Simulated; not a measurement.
# NaAg5: what a guessed cell relaxes into, part 3 of 3

The task: take a trial cell of NaAg5 to zero force and stress.

DFT PBE, scalar-relativistic, plane waves, PAW.

## 4. Full relaxation

The end of the coarse run is made exact in the group found at a tolerance of 0.06 Å and reduced to its primitive cell.

input.yaml

```yaml
crystal:
  lattice:
    - [6.1784735936, 0.0, 0.0]
    - [0.0, 6.1784735936, 0.0]
    - [0.0, 0.0, 6.1784735936]
  atoms:
    - { symbol: Na, position: [0.0, 0.0, 0.0] }
    - { symbol: Ag, position: [0.74373421, 0.74373421, 0.74373421] }
    - { symbol: Ag, position: [0.25626579, 0.25626579, 0.74373421] }
    - { symbol: Ag, position: [0.25626579, 0.74373421, 0.25626579] }
    - { symbol: Ag, position: [0.74373421, 0.25626579, 0.25626579] }
    - { symbol: Ag, position: [0.5, 0.5, 0.5] }
basis:
  ecutwfc: 420
kpoints:
  mp_grid: { grid: [6, 6, 6] }
hamiltonian:
  xc: pbe
scf:
  occupations: { method: gaussian, width: 0.1 }
output:
  forces: true
  stress: true
  eigenvalues: true
relax:
  adjacent_minimum: "off"
  f_tol: 0.01
  max_steps: 80
  cell: { stress_tol: 0.05 }
```

Started as:

```
$ dft run input.yaml --threads 1 --pin off --max-ram 2560MiB --backend cpu --events-out ev --progress --plain --runs-dir out
```

Standard output:

```text
Warning: RAYON_NUM_THREADS=1 ignored (pool sized by the plan → 1); use --threads N
Engine: dft, x86_64-unknown-linux-gnu
Pseudopotentials: kind: paw
Pseudopotential: Na, paw, valence charge 9, recommended cutoff 420 eV (normal), Na.paw
Pseudopotential: Ag, paw, valence charge 19, recommended cutoff 420 eV (normal), Ag.paw
Functional definition: PBE
  parameter kappa = 0.804
  parameter beta = 0.06672455060314922
  exchange = pbe_x(kappa = kappa, mu = beta*pi^2/3)
  correlation = pbe_c(beta = beta)
Crystal: 6 atoms, lattice volume = 235.854 Å³
Basis set: ecut = 420 eV, 4625 PW (Γ), exchange–correlation on 90×90×90 points (8 copies of the dense FFT grid, shifted against one another)
Bands: 63, of which v1, the nominal top of the filled ones, is band 52 counted from 1 (51 counted from 0)
Symmetry: 24 space group operations
Space group: P-43m (ITA 215), of the structure as read, at distance tolerance 6.2e-5 Å
k-points: 20 of 216 (time reversal used)
Non-local potential: Na, projectors of the file, l = 0: 3, l = 1: 2, l = 2: 1
Non-local potential: Ag, projectors of the file, l = 0: 3, l = 1: 2, l = 2: 2, l = 3: 1
PAW form: soft (Blöchl's): semilocal exchange-correlation on the pseudo side does not see the compensation charge
PAW one-centre angular grid: Na, 110 points (default); XC on 64 Gauss nodes
PAW one-centre angular grid: Ag, 590 points (default); XC on 64 Gauss nodes
Initial density: superposition of atomic densities (neutral atoms: chi_scale 0, normalization atom), corrected by the library's trained network
Initial wavefunctions: pseudopotential atomic-orbital guess
Functional: x = pbe(κ = 0.804, μ = 0.2195149727645171), c = pbe(β = 0.06672455060314922)
SCF iter   1: F=—  HF=-39432.839335 eV  |F-HF|=—  |Δ(HF+E_count)|=         —  Δρ=3.52e-3  dr2=6.20e-2  ethr=1.77e-3  ⟨swp⟩=6.2  Hψ=4366  notcnv=0  defer=17
preconditioner: auto → LDOS  [metal: Δε(μ)=0.035 eV  Ē_g=6.987 eV  σ=0.100 eV  W_gap=0.20  n_scr=56 (ndim 8)  ℏωp=18.1 eV  f_vac=0.286  D(μ)=4.62/eV (n_scr^D=26)  β→1.0]
SCF iter   2: F=—  HF=-39432.834467 eV  |F-HF|=—  |Δ(HF+E_count)|=   4.87e-3  Δρ=2.49e-3  dr2=1.57e-2  ethr=5.96e-5  ⟨swp⟩=2.0  Hψ=2185  notcnv=0  defer=45
SCF iter   3: F=—  HF=-39432.838108 eV  |F-HF|=—  |Δ(HF+E_count)|=   3.64e-3  Δρ=3.05e-3  dr2=1.74e-2  ethr=1.51e-5  ⟨swp⟩=2.0  Hψ=2216  notcnv=0  defer=45
SCF iter   4: F=—  HF=-39432.833392 eV  |F-HF|=—  |Δ(HF+E_count)|=   4.72e-3  Δρ=3.06e-4  dr2=2.06e-4  ethr=1.51e-5  ⟨swp⟩=2.0  Hψ=2213  notcnv=0  defer=45
SCF iter   5: F=—  HF=-39432.833452 eV  |F-HF|=—  |Δ(HF+E_count)|=   6.06e-5  Δρ=1.27e-4  dr2=2.85e-5  ethr=1.98e-7  ⟨swp⟩=2.0  Hψ=1821  notcnv=0  defer=45
SCF iter   6: F=—  HF=-39432.833272 eV  |F-HF|=—  |Δ(HF+E_count)|=   1.81e-4  Δρ=2.65e-5  dr2=1.10e-6  ethr=2.74e-8  ⟨swp⟩=2.0  Hψ=2116  notcnv=0  defer=45
SCF iter   7: F=-39432.833273 eV  HF=-39432.833273 eV  |F-HF|=2.93e-7  |Δ(HF+E_count)|=   1.36e-6  Δρ=6.96e-6  dr2=7.71e-8  ethr=9.62e-11  ⟨swp⟩=9.1  Hψ=6970  notcnv=0
SCF 1 converged in 7 iterations: F = -39432.833273 eV  dr2 = 7.71e-8
relax step   1: F+E_penalty+E_count = -39432.83327324 eV  Δ(F+E_penalty+E_count) = +0.000e0 eV  max|allowed force component| = 3.695e-2 eV/Å  Δτ_max = 0.0000 Å  P = -0.027 GPa  Ω = 235.854 Å³  (7 SCF iters, dr2 threshold 1.00e-7 eV, accepted)
Crystal: 6 atoms, lattice volume = 235.196 Å³
Initial density: handed on by an earlier stage of this run
Initial wavefunctions: those handed on with the density
iter 1 solved again at ethr=1.23e-7 eV; its pass at ethr=3.10e-3 eV (dr2=1.28e-4 eV) is discarded
SCF iter   1: F=—  HF=-39432.835139 eV  |F-HF|=—  |Δ(HF+E_count)|=         —  Δρ=2.68e-4  dr2=1.44e-4  ethr=1.23e-7  ⟨swp⟩=2.9  Hψ=5228  notcnv=0
preconditioner: auto → LDOS  [metal: Δε(μ)=0.021 eV  Ē_g=6.979 eV  σ=0.100 eV  W_gap=0.12  n_scr=56 (ndim 8)  ℏωp=18.1 eV  f_vac=0.303  D(μ)=4.57/eV (n_scr^D=26)  β→1.0]
SCF iter   2: F=—  HF=-39432.835127 eV  |F-HF|=—  |Δ(HF+E_count)|=   1.23e-5  Δρ=1.31e-4  dr2=3.72e-5  ethr=1.23e-7  ⟨swp⟩=2.0  Hψ=1822  notcnv=0
SCF iter   3: F=—  HF=-39432.834985 eV  |F-HF|=—  |Δ(HF+E_count)|=   1.42e-4  Δρ=1.19e-4  dr2=3.32e-5  ethr=3.58e-8  ⟨swp⟩=2.0  Hψ=2284  notcnv=0
SCF iter   4: F=—  HF=-39432.834976 eV  |F-HF|=—  |Δ(HF+E_count)|=   9.16e-6  Δρ=1.60e-5  dr2=7.96e-7  ethr=3.19e-8  ⟨swp⟩=2.0  Hψ=1798  notcnv=0
SCF iter   5: F=—  HF=-39432.834976 eV  |F-HF|=—  |Δ(HF+E_count)|=   2.51e-7  Δρ=8.53e-6  dr2=1.31e-7  ethr=7.65e-10  ⟨swp⟩=2.0  Hψ=2137  notcnv=0
SCF iter   6: F=-39432.834976 eV  HF=-39432.834976 eV  |F-HF|=2.69e-10  |Δ(HF+E_count)|=   2.04e-8  Δρ=1.89e-6  dr2=7.35e-9  ethr=8.21e-11  ⟨swp⟩=4.8  Hψ=4322  notcnv=0
SCF 2 converged in 6 iterations: F = -39432.834976 eV  dr2 = 7.35e-9
relax step   2: F+E_penalty+E_count = -39432.83497620 eV  Δ(F+E_penalty+E_count) = -1.703e-3 eV  max|allowed force component| = 5.472e-3 eV/Å  Δτ_max = 0.0095 Å  P = -0.066 GPa  Ω = 235.196 Å³  energy of the carried Pulay correction = +1.209e-4 eV  (6 SCF iters, dr2 threshold 8.53e-8 eV, accepted)
Crystal: 6 atoms, lattice volume = 234.052 Å³
iter 1 solved again at ethr=1.25e-7 eV; its pass at ethr=3.10e-3 eV (dr2=1.30e-4 eV) is discarded
SCF iter   1: F=—  HF=-39432.835797 eV  |F-HF|=—  |Δ(HF+E_count)|=         —  Δρ=1.85e-4  dr2=1.87e-4  ethr=1.25e-7  ⟨swp⟩=2.5  Hψ=5214  notcnv=0
preconditioner: auto → LDOS  [metal: Δε(μ)=0.022 eV  Ē_g=6.989 eV  σ=0.100 eV  W_gap=0.12  n_scr=56 (ndim 8)  ℏωp=18.2 eV  f_vac=0.300  D(μ)=4.54/eV (n_scr^D=26)  β→1.0]
SCF iter   2: F=—  HF=-39432.835771 eV  |F-HF|=—  |Δ(HF+E_count)|=   2.58e-5  Δρ=2.11e-4  dr2=8.19e-5  ethr=1.25e-7  ⟨swp⟩=2.0  Hψ=2144  notcnv=0
SCF iter   3: F=—  HF=-39432.835677 eV  |F-HF|=—  |Δ(HF+E_count)|=   9.37e-5  Δρ=6.62e-5  dr2=1.41e-5  ethr=7.88e-8  ⟨swp⟩=2.0  Hψ=2142  notcnv=0
SCF iter   4: F=—  HF=-39432.835668 eV  |F-HF|=—  |Δ(HF+E_count)|=   9.28e-6  Δρ=1.99e-5  dr2=2.16e-6  ethr=1.36e-8  ⟨swp⟩=2.0  Hψ=1672  notcnv=0
SCF iter   5: F=—  HF=-39432.835600 eV  |F-HF|=—  |Δ(HF+E_count)|=   6.81e-5  Δρ=5.10e-6  dr2=8.32e-8  ethr=2.08e-9  ⟨swp⟩=2.0  Hψ=1875  notcnv=0
SCF iter   6: F=-39432.835600 eV  HF=-39432.835600 eV  |F-HF|=7.86e-10  |Δ(HF+E_count)|=   4.29e-8  Δρ=1.14e-6  dr2=2.60e-9  ethr=1.06e-11  ⟨swp⟩=3.0  Hψ=4682  notcnv=0
SCF 3 converged in 6 iterations: F = -39432.835600 eV  dr2 = 2.60e-9
relax step   3: F+E_penalty+E_count = -39432.83559993 eV  Δ(F+E_penalty+E_count) = -6.237e-4 eV  max|allowed force component| = 2.574e-3 eV/Å  Δτ_max = 0.0042 Å  P = -0.037 GPa  Ω = 234.052 Å³  energy of the carried Pulay correction = +3.320e-4 eV  (6 SCF iters, dr2 threshold 1.10e-8 eV, accepted)
Initial wavefunctions: pseudopotential atomic-orbital guess (no wavefunctions were taken with the density)
iter 1 solved again at ethr=1.66e-7 eV; its pass at ethr=3.10e-3 eV (dr2=1.73e-4 eV) is discarded
SCF iter   1: F=—  HF=-39432.835369 eV  |F-HF|=—  |Δ(HF+E_count)|=         —  Δρ=1.64e-5  dr2=1.11e-7  ethr=1.66e-7  ⟨swp⟩=3.0  Hψ=7604  notcnv=0
preconditioner: auto → LDOS  [metal: Δε(μ)=0.020 eV  Ē_g=6.993 eV  σ=0.100 eV  W_gap=0.11  n_scr=56 (ndim 8)  ℏωp=18.2 eV  f_vac=0.299  D(μ)=4.55/eV (n_scr^D=26)  β→1.0]
SCF iter   2: F=—  HF=-39432.835225 eV  |F-HF|=—  |Δ(HF+E_count)|=   1.44e-4  Δρ=9.45e-6  dr2=1.50e-7  ethr=1.07e-10  ⟨swp⟩=2.5  Hψ=2322  notcnv=0
SCF iter   3: F=—  HF=-39432.835225 eV  |F-HF|=—  |Δ(HF+E_count)|=   3.70e-8  Δρ=4.33e-6  dr2=3.72e-8  ethr=1.07e-10  ⟨swp⟩=2.0  Hψ=2302  notcnv=0
SCF iter   4: F=—  HF=-39432.835225 eV  |F-HF|=—  |Δ(HF+E_count)|=   9.59e-9  Δρ=1.06e-6  dr2=2.18e-9  ethr=3.57e-11  ⟨swp⟩=2.0  Hψ=1755  notcnv=0
SCF iter   5: F=—  HF=-39432.835225 eV  |F-HF|=—  |Δ(HF+E_count)|=  5.53e-10  Δρ=2.69e-7  dr2=1.54e-10  ethr=2.10e-12  ⟨swp⟩=2.0  Hψ=2297  notcnv=0
SCF iter   6: F=-39432.835225 eV  HF=-39432.835225 eV  |F-HF|=0.00e0  |Δ(HF+E_count)|=  2.91e-11  Δρ=4.55e-8  dr2=8.94e-12  ethr=1.00e-12  ⟨swp⟩=4.7  Hψ=4248  notcnv=0
SCF 4 converged in 6 iterations: F = -39432.835225 eV  dr2 = 8.94e-12
relax step   4: F+E_penalty+E_count = -39432.83522540 eV  Δ(F+E_penalty+E_count) = +3.745e-4 eV  max|allowed force component| = 2.563e-3 eV/Å  Δτ_max = 0.0000 Å  P = -0.036 GPa  Ω = 234.052 Å³  stress off target by 3.62e-2 GPa  SCF on the basis re-selected at this cell (its energy is not comparable with the rows above)  (6 SCF iters)
basis re-selected at this cell: Δ(F+E_penalty+E_count) = +3.745e-4 eV, ΔP = +0.001 GPa vs the last step (what re-selecting the basis moved, of the pressure what is left beyond the Pulay correction that the steps carried, after the strain that the cell walked since its last selection, with what the two solves' SCF thresholds leave and, on support functions, any second-order correction that the steps lacked; it is no measure of the basis error at this ecutwfc). This SCF's stress stands 3.62e-2 GPa from its target on what of the cell is left free (relax.cell.stress_tol is 5.00e-2 GPa) and its largest allowed force component is 2.56e-3 eV/Å (relax.f_tol is 1.00e-2 eV/Å): within both
SCF converged after 6 iterations
Free energy (F): -39432.835225 eV
Harris-Foulkes:  -39432.835225 eV  (|F-HF|=0.00e0)
Internal energy: -39432.812496 eV  (E = F + TS)
E sigma→0 (E₀):  -39432.823861 eV
Entropy (-TS):   -0.022729 eV (-3.788 meV/atom)
Fermi energy:    4.217634 eV
--- Per-component energies (eV) ---
  E_band       = -2546.192361
  E_kinetic    = 2760.875588
  E_local      = -20565.033789  (includes V_loc(G=0)·N_el)
  E_nonlocal   = 523.481531
  E_hartree    = 9030.678483
  E_xc         = -953.343873
  E_vxc        = -1210.084792  (∫ρ·V_xc dr)
  E_paw        = -19784.138768  (= ΣΔE_a)
  E_vpaw       = -2116.789471  (= ΣTr[D̂ρ^β])
  E_aug_tail   = 0.001550  (compensation charges beyond the density's cutoff)
  E_ewald      = -10445.333218
  E_smearing   = -0.022729  (= −TS)
  E_closure    = -0.000000  (closes the sum)
  Σ components = -39432.835225   (vs F -39432.835225, Δ=0.00e0)
--- Forces (eV/Å), atoms counted from 1 ---
  atom   1  Na    -0.00000000     0.00000000    -0.00000000
  atom   2  Ag    -0.00256263    -0.00256263    -0.00256263
  atom   3  Ag     0.00256263     0.00256263    -0.00256263
  atom   4  Ag     0.00256263    -0.00256263     0.00256263
  atom   5  Ag    -0.00256263     0.00256263     0.00256263
  atom   6  Ag     0.00000000    -0.00000000     0.00000000
  max |Σ_I F_I| component: 1.13e-17 eV/Å
--- Stress (GPa, compression-positive) ---
       -0.036187       0.000000       0.000000
        0.000000      -0.036187       0.000000
        0.000000       0.000000      -0.036187
  P = ⅓ Tr σ = -0.0362 GPa (-0.362 kbar)
--- Band table (eV; the first three rows and the last of 20) ---
  k-point 0: bands = ["-87.2237", "-86.8003", "-86.8003", "-86.8003", "-86.8000", "-50.7335", "-50.7335", "-50.7335", "-50.4070", "-50.3886", "-50.3886", "-50.3886", "-50.2618", "-50.2618", "-50.2616", "-50.2616", "-50.2616", "-50.2612", "-50.2612", "-50.2612", "-48.0923", "-20.0270", "-20.0270", "-20.0270", "-0.4822", "-0.4822", "-0.4822", "-0.1794", "-0.1794", "-0.1709", "0.5018", "0.5018", "0.5018", "0.8397", "0.8397", "0.8397", "0.8469", "0.8469", "0.8952", "0.8952", "0.8952", "1.0428", "1.0428", "1.0428", "1.1470", "1.2850", "1.2850", "1.4725", "1.4725", "1.4725", "4.2153", "4.7983", "4.7983", "4.7983", "6.4086", "6.4086", "8.1548", "8.1548", "8.1548", "9.7126", "9.7126", "9.7126", "10.9015"]
  k-point 1: bands = ["-87.2237", "-86.8003", "-86.8003", "-86.8003", "-86.8000", "-50.7335", "-50.7335", "-50.7335", "-50.4068", "-50.3887", "-50.3886", "-50.3886", "-50.2618", "-50.2618", "-50.2616", "-50.2615", "-50.2615", "-50.2612", "-50.2612", "-50.2612", "-48.0923", "-20.0270", "-20.0270", "-20.0270", "-0.4965", "-0.4837", "-0.4837", "-0.1758", "-0.1744", "-0.1233", "0.5074", "0.5212", "0.5212", "0.8070", "0.8255", "0.8255", "0.8467", "0.8664", "0.8848", "0.9030", "0.9030", "1.0221", "1.0353", "1.0353", "1.2202", "1.2899", "1.3111", "1.4522", "1.4682", "1.4682", "3.6485", "4.8338", "4.8338", "5.0016", "6.5363", "7.0882", "7.7650", "7.9993", "7.9993", "9.1999", "9.5074", "9.5074", "10.9802"]
  k-point 2: bands = ["-87.2237", "-86.8003", "-86.8003", "-86.8003", "-86.8000", "-50.7335", "-50.7335", "-50.7335", "-50.4065", "-50.3890", "-50.3886", "-50.3886", "-50.2617", "-50.2617", "-50.2616", "-50.2615", "-50.2615", "-50.2613", "-50.2612", "-50.2612", "-48.0923", "-20.0270", "-20.0270", "-20.0270", "-0.5180", "-0.4865", "-0.4865", "-0.1687", "-0.1639", "-0.0319", "0.5198", "0.5669", "0.5669", "0.7606", "0.7918", "0.7918", "0.8433", "0.8625", "0.8959", "0.9191", "0.9191", "0.9807", "1.0176", "1.0176", "1.2506", "1.3531", "1.4087", "1.4602", "1.4602", "1.5116", "2.8158", "4.9135", "4.9135", "5.4037", "6.9080", "7.0099", "7.6332", "7.6332", "8.3362", "8.4092", "9.6474", "9.6474", "10.8775"]
  k-point 19: bands = ["-87.2237", "-86.8003", "-86.8003", "-86.8003", "-86.7999", "-50.7335", "-50.7335", "-50.7335", "-50.4070", "-50.3886", "-50.3886", "-50.3886", "-50.2615", "-50.2615", "-50.2615", "-50.2615", "-50.2615", "-50.2615", "-50.2615", "-50.2615", "-48.0923", "-20.0270", "-20.0270", "-20.0270", "-0.4725", "-0.4725", "-0.4725", "-0.1619", "-0.1619", "-0.0922", "0.5614", "0.5614", "0.5614", "0.8054", "0.8054", "0.8054", "0.8345", "0.8345", "0.8345", "0.9095", "0.9095", "0.9095", "1.0263", "1.0263", "1.3105", "1.3105", "1.4439", "1.4439", "1.4439", "2.8376", "3.9863", "3.9863", "3.9863", "4.2013", "5.2227", "5.2227", "5.2227", "10.6611", "10.6611", "10.6611", "11.5947", "11.5947", "11.9069"]
--- Relaxed structure (3 steps of the walk, 3 accepted, 1 SCFs on fresh bases) ---
  F+E_penalty+E_count = -39432.83522540 eV   max|allowed force component| = 2.563e-3 eV/Å   (the final SCF, on the basis selected at the relaxed cell)
  cell:  # Å, volume = 234.0522 Å³
    - [6.162698065121779, -3.851859888774472e-34, -3.851859888774472e-34]
    - [-1.2839532962581572e-34, 6.162698065121779, -2.5679065925163146e-33]
    - [-2.5679065925163143e-34, -2.5679065925163146e-33, 6.162698065121779]
  atoms:
    - { symbol: Na, position: [-3.509611738435169e-20, 1.1698705794783896e-20, -5.849352897391896e-20] }
    - { symbol: Ag, position: [0.7450079682824069, 0.7450079682824069, 0.7450079682824069] }
    - { symbol: Ag, position: [0.2549920317175932, 0.2549920317175932, 0.7450079682824069] }
    - { symbol: Ag, position: [0.2549920317175932, 0.7450079682824069, 0.2549920317175932] }
    - { symbol: Ag, position: [0.7450079682824069, 0.2549920317175932, 0.2549920317175932] }
    - { symbol: Ag, position: [0.5, 0.5, 0.5] }
```

Wall time 54 s (1 thread of INTEL XEON PLATINUM 8581C at 2.10GHz (Emerald Rapids), shared host); peak memory 0.61 GiB.

Relaxation path:

```csv
step,energy from step 1 (eV/cell),largest force component (eV/Å),pressure (GPa),volume (Å³)
1,0.0000,0.0370,-0.03,235.85
2,-0.0017,0.0055,-0.07,235.20
3,-0.0023,0.0026,-0.04,234.05
4,-0.0020,0.0026,-0.04,234.05
```

Step 1 is the start. Step 4 repeats the geometry before it on a plane-wave basis chosen anew for that cell, so its energy need not be comparable with the rows above.

|  | before | after | change |
| --- | --- | --- | --- |
| a (Å) | 6.178 | 6.163 | -0.3 % |
| b (Å) | 6.178 | 6.163 | -0.3 % |
| c (Å) | 6.178 | 6.163 | -0.3 % |
| volume (Å³/atom) | 39.31 | 39.01 | -0.8 % |
| shortest distance (Å) | 2.608 | 2.615 | +0.3 % |
| space group (0.01 Å) | P-43m | P-43m | same |

Forces and stress were held to the start's 24 operations: a distortion of lower symmetry was not tested.

## 5. Outcome

This closing draws on all 3 parts. Changes of volume or cell count from the first structure of part 1.

| quantity | value |
| --- | --- |
| symmetry at the end (tolerance 0.05 Å) | space group P-43m (No. 215) |
| conventional cell | a = 6.163 Å, b = 6.163 Å, c = 6.163 Å, α = 90.00°, β = 90.00°, γ = 90.00° |
| volume | 39.01 Å³/atom |
| energy over the elements | +1.06 eV/atom |
| gap on the mesh | none (metal) |

**Reading.** The space group P-43m (No. 215) is kept, and the volume per atom grows by 98.0 % from the first guess. With a positive formation energy it can't be a ground state. No finished test with a distortion of lower symmetry is shown, so the end may be a saddle point.
